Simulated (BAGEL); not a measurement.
**GeSiH3ClO (SMILES Cl[SiH]1[O][GeH2]1): a chain of runs**

Aim: a single-point energy (HF/def2-SVP), then a single-point energy (NEVPT2(2,2)/def2-SVP) of GeSiH3ClO. 

The calculation is run with BAGEL 1.2.2.

2 further runs of the same task are left out: 2 set aside as unsound or not needed.

## (1) The molecule

GeSiH3ClO has 7 atoms, charge 0, and is taken as a singlet. SMILES: `Cl[SiH]1[O][GeH2]1`. The Ge4–H7 distance was set to 2.915 Å, away from the relaxed value. At this shape a bond of the SMILES string is far longer than usual.

Bond lengths: Cl1–Si2 2.039 Å, Si2–O3 1.633 Å, Si2–Ge4 2.255 Å, O3–Ge4 1.905 Å, Si2–H5 1.478 Å, Ge4–H6 1.535 Å. Angles: Cl1–Si2–O3 117.0°, Cl1–Si2–Ge4 122.5°, O3–Si2–Ge4 56.0°, Si2–O3–Ge4 78.8°, Si2–Ge4–O3 45.3°, Cl1–Si2–H5 107.1°, O3–Si2–H5 118.0°, Ge4–Si2–H5 126.8°, Si2–Ge4–H6 124.6°, O3–Ge4–H6 108.7°.

## (2) A single-point energy at HF/def2-SVP (density fitting with svp-jkfit) (run 1)

File input.json:

```json
{ "bagel": [

{
  "title": "molecule",
  "basis": "svp",
  "df_basis": "svp-jkfit",
  "angstrom": true,
  "geometry": [
    { "atom": "Cl", "xyz": [      -0.252713,      -2.990723,       0.190766 ] },
    { "atom": "Si", "xyz": [      -1.468713,      -1.540123,      -0.566734 ] },
    { "atom": "O", "xyz": [      -0.799613,      -0.488723,      -1.622334 ] },
    { "atom": "Ge", "xyz": [      -1.154613,       0.650977,      -0.138034 ] },
    { "atom": "H", "xyz": [      -2.737413,      -2.193823,      -0.949334 ] },
    { "atom": "H", "xyz": [      -2.099613,       1.772177,      -0.593134 ] },
    { "atom": "H", "xyz": [       1.377500,       1.710600,       0.843500 ] }
  ]
},

{
  "title": "hf"
},

{
  "title": "print",
  "file": "orbitals.molden",
  "orbitals": true
}

]}
```

Launch:

```bash
$ BAGEL_NUM_THREADS=1 BAGEL input.json > input.out
```

Log:

```text
* using 1 threads per process

  ===============================================================
  ===============================================================

  *** Geometry ***

  { "atom" : "Cl", "xyz" : [     -0.477558,     -5.651647,      0.360495 ] },
  { "atom" : "Si", "xyz" : [     -2.775465,     -2.910411,     -1.070972 ] },
  { "atom" : "O", "xyz" : [     -1.511050,     -0.923553,     -3.065767 ] },
  { "atom" : "Ge", "xyz" : [     -2.181902,      1.230168,     -0.260846 ] },
  { "atom" : "H", "xyz" : [     -5.172961,     -4.145725,     -1.793981 ] },
  { "atom" : "H", "xyz" : [     -3.967694,      3.348929,     -1.120861 ] },
  { "atom" : "H", "xyz" : [      2.603098,      3.232566,      1.593984 ] },

  Number of auxiliary basis functions:      653

  Since a DF basis is specified, we compute 2- and 3-index integrals:
    o Being stored without compression. Storage requirement is 0.049 GB

  Number of basis functions:       97
  Number of electrons      :       74

    * METHOD: MOLECULE                             0.45

  *** RHF ***

  === Nuclear Repulsion ===
   415.6522975967

      * DIIS with orbital gradients will be used.

  === RHF iteration (svp) ===
      0      -2899.49173031          0.01725830           0.24
      1      -2899.55020728          0.01722109           0.16
      2      -2899.73515327          0.00130486           0.16
      3      -2899.73775242          0.00058693           0.17
      4      -2899.73824279          0.00014903           0.16
      5      -2899.73831695          0.00006428           0.16
      6      -2899.73833163          0.00003099           0.16
      7      -2899.73833439          0.00001389           0.18
      8      -2899.73833475          0.00000636           0.15
      9      -2899.73833481          0.00000171           0.16
     10      -2899.73833481          0.00000075           0.16
     11      -2899.73833481          0.00000035           0.16
     12      -2899.73833481          0.00000015           0.16
     13      -2899.73833481          0.00000007           0.16
     14      -2899.73833481          0.00000004           0.16
     15      -2899.73833481          0.00000002           0.16
     16      -2899.73833481          0.00000001           0.16
    * SCF iteration converged.

    * Permanent dipole moment:
           (    1.496951,     0.144757,    -0.272462) a.u.

    * METHOD: HF                                   3.17

    * METHOD: PRINT                                0.04

  ===============================================================
```

Run time: 4.2 s. Hardware: 1 thread of AMD EPYC 7R43 (Zen 3), shared host; peak memory 0.2 GiB.

## (3) The energy at NEVPT2(2,2)/def2-SVP (density fitting with svp-jkfit) (run 2)

Changes to input.json since step 2:

```diff
@@ -23,2 +23,13 @@
 {
+  "title": "nevpt2",
+  "nstate": 1,
+  "nact": 2,
+  "nclosed": 36,
+  "active": [37, 38],
+  "maxiter": 200,
+  "natocc": true,
+  "ncore": 20
+},
+
+{
   "title": "print",
```

Launch:

```bash
$ BAGEL_NUM_THREADS=1 BAGEL input.json > input.out
```

Log:

```text
* using 1 threads per process

  ===============================================================
  ===============================================================

  *** Geometry ***

  { "atom" : "Cl", "xyz" : [     -0.477558,     -5.651647,      0.360495 ] },
  { "atom" : "Si", "xyz" : [     -2.775465,     -2.910411,     -1.070972 ] },
  { "atom" : "O", "xyz" : [     -1.511050,     -0.923553,     -3.065767 ] },
  { "atom" : "Ge", "xyz" : [     -2.181902,      1.230168,     -0.260846 ] },
  { "atom" : "H", "xyz" : [     -5.172961,     -4.145725,     -1.793981 ] },
  { "atom" : "H", "xyz" : [     -3.967694,      3.348929,     -1.120861 ] },
  { "atom" : "H", "xyz" : [      2.603098,      3.232566,      1.593984 ] },

  Number of auxiliary basis functions:      653

  Since a DF basis is specified, we compute 2- and 3-index integrals:
    o Being stored without compression. Storage requirement is 0.049 GB

  Number of basis functions:       97
  Number of electrons      :       74

    * METHOD: MOLECULE                             0.45

  *** RHF ***

  === Nuclear Repulsion ===
   415.6522975967

      * DIIS with orbital gradients will be used.

  === RHF iteration (svp) ===
      0      -2899.49173031          0.01725830           0.25
      1      -2899.55020728          0.01722109           0.17
      2      -2899.73515327          0.00130486           0.17
      3      -2899.73775242          0.00058693           0.17
      4      -2899.73824279          0.00014903           0.17
      5      -2899.73831695          0.00006428           0.17
      6      -2899.73833163          0.00003099           0.16
      7      -2899.73833439          0.00001389           0.17
      8      -2899.73833475          0.00000636           0.16
      9      -2899.73833481          0.00000171           0.16
     10      -2899.73833481          0.00000075           0.16
     11      -2899.73833481          0.00000035           0.16
     12      -2899.73833481          0.00000015           0.16
     13      -2899.73833481          0.00000007           0.16
     14      -2899.73833481          0.00000004           0.16
     15      -2899.73833481          0.00000002           0.17
     16      -2899.73833481          0.00000001           0.16
    * SCF iteration converged.

    * Permanent dipole moment:
           (    1.496951,     0.144757,    -0.272462) a.u.

    * METHOD: HF                                   3.22

    * freezing 20 orbitals
  ---------------------------
      CASSCF calculation
  ---------------------------

    ==== Active orbitals : =====
         Orbital 37
         Orbital 38
    ============================

    * nstate   :      1
    * nclosed  :     36
    * nact     :      2
    * nvirt    :     59
  === CASSCF iteration (svp) ===

    * Using the second-order algorithm

      0  0     -2899.77584420     3.34e-03      0.03

      1  0     -2899.79981712     1.40e-03      0.77

      2  0     -2899.80327514     3.41e-04      0.76

      3  0     -2899.80341416     1.08e-04      0.79

      4  0     -2899.80342366     3.10e-05      0.78

      5  0     -2899.80342442     8.76e-06      0.81

      6  0     -2899.80342448     2.47e-06      0.77

      7  0     -2899.80342448     6.94e-07      0.81

      8  0     -2899.80342448     1.95e-07      0.76

      9  0     -2899.80342448     5.50e-08      0.72

     10  0     -2899.80342448     1.55e-08      0.64

     11  0     -2899.80342448     4.35e-09      0.65

    * Second-order optimization converged. *

     guess   0:   closed 1.                   open ..

  === FCI iteration ===

      0  0     -2899.73096485     7.41e-02      0.00
      1  0     -2899.80247927     8.75e-03      0.00
      2  0 *   -2899.80342448     1.75e-16      0.00

     * ci vector, state   0, <S^2> = 0.0000
       2.     0.8980029395
       .2    -0.4399894552

  === DF-NEVPT2 calculation ===

    * 3-index integral transformation done
    * assembly done

      NEVPT2 correlation energy:   -0.6205687197      0.23

          (+0)     -0.5813972699
          (+0)'    -0.0049350033
          (+1)     -0.0129028977
          (+1)'    -0.0000000000
          (+2)     -0.0002472644
          (-1)     -0.0199194221
          (-1)'     0.0000000000
          (-2)     -0.0011668623

      NEVPT2 total energy:       -2900.4239932021

    * METHOD: NEVPT2                               9.16

    * METHOD: PRINT                                0.04

  ===============================================================
```

It took 14 s on 1 thread of AMD EPYC 7R43 (Zen 3), shared host; peak memory 0.21 GiB.

## (4) What came out

| quantity | value |
| --- | --- |
| run 1, HF/def2-SVP: total energy | -2899.73833 Eh |
| run 1, HF/def2-SVP: dipole moment | 3.88 D |
| run 1, HF/def2-SVP: HOMO energy | -8.69 eV |
| run 1, HF/def2-SVP: LUMO energy | -0.91 eV |
| run 1, HF/def2-SVP: HOMO–LUMO gap | 7.78 eV |
| run 2, NEVPT2(2,2)/def2-SVP: total energy | -2900.42399 Eh |

What this shows: One bond (run 1, HF/def2-SVP) is far stretched, which a spin-restricted single reference describes badly; a broken-symmetry solution may lie lower.
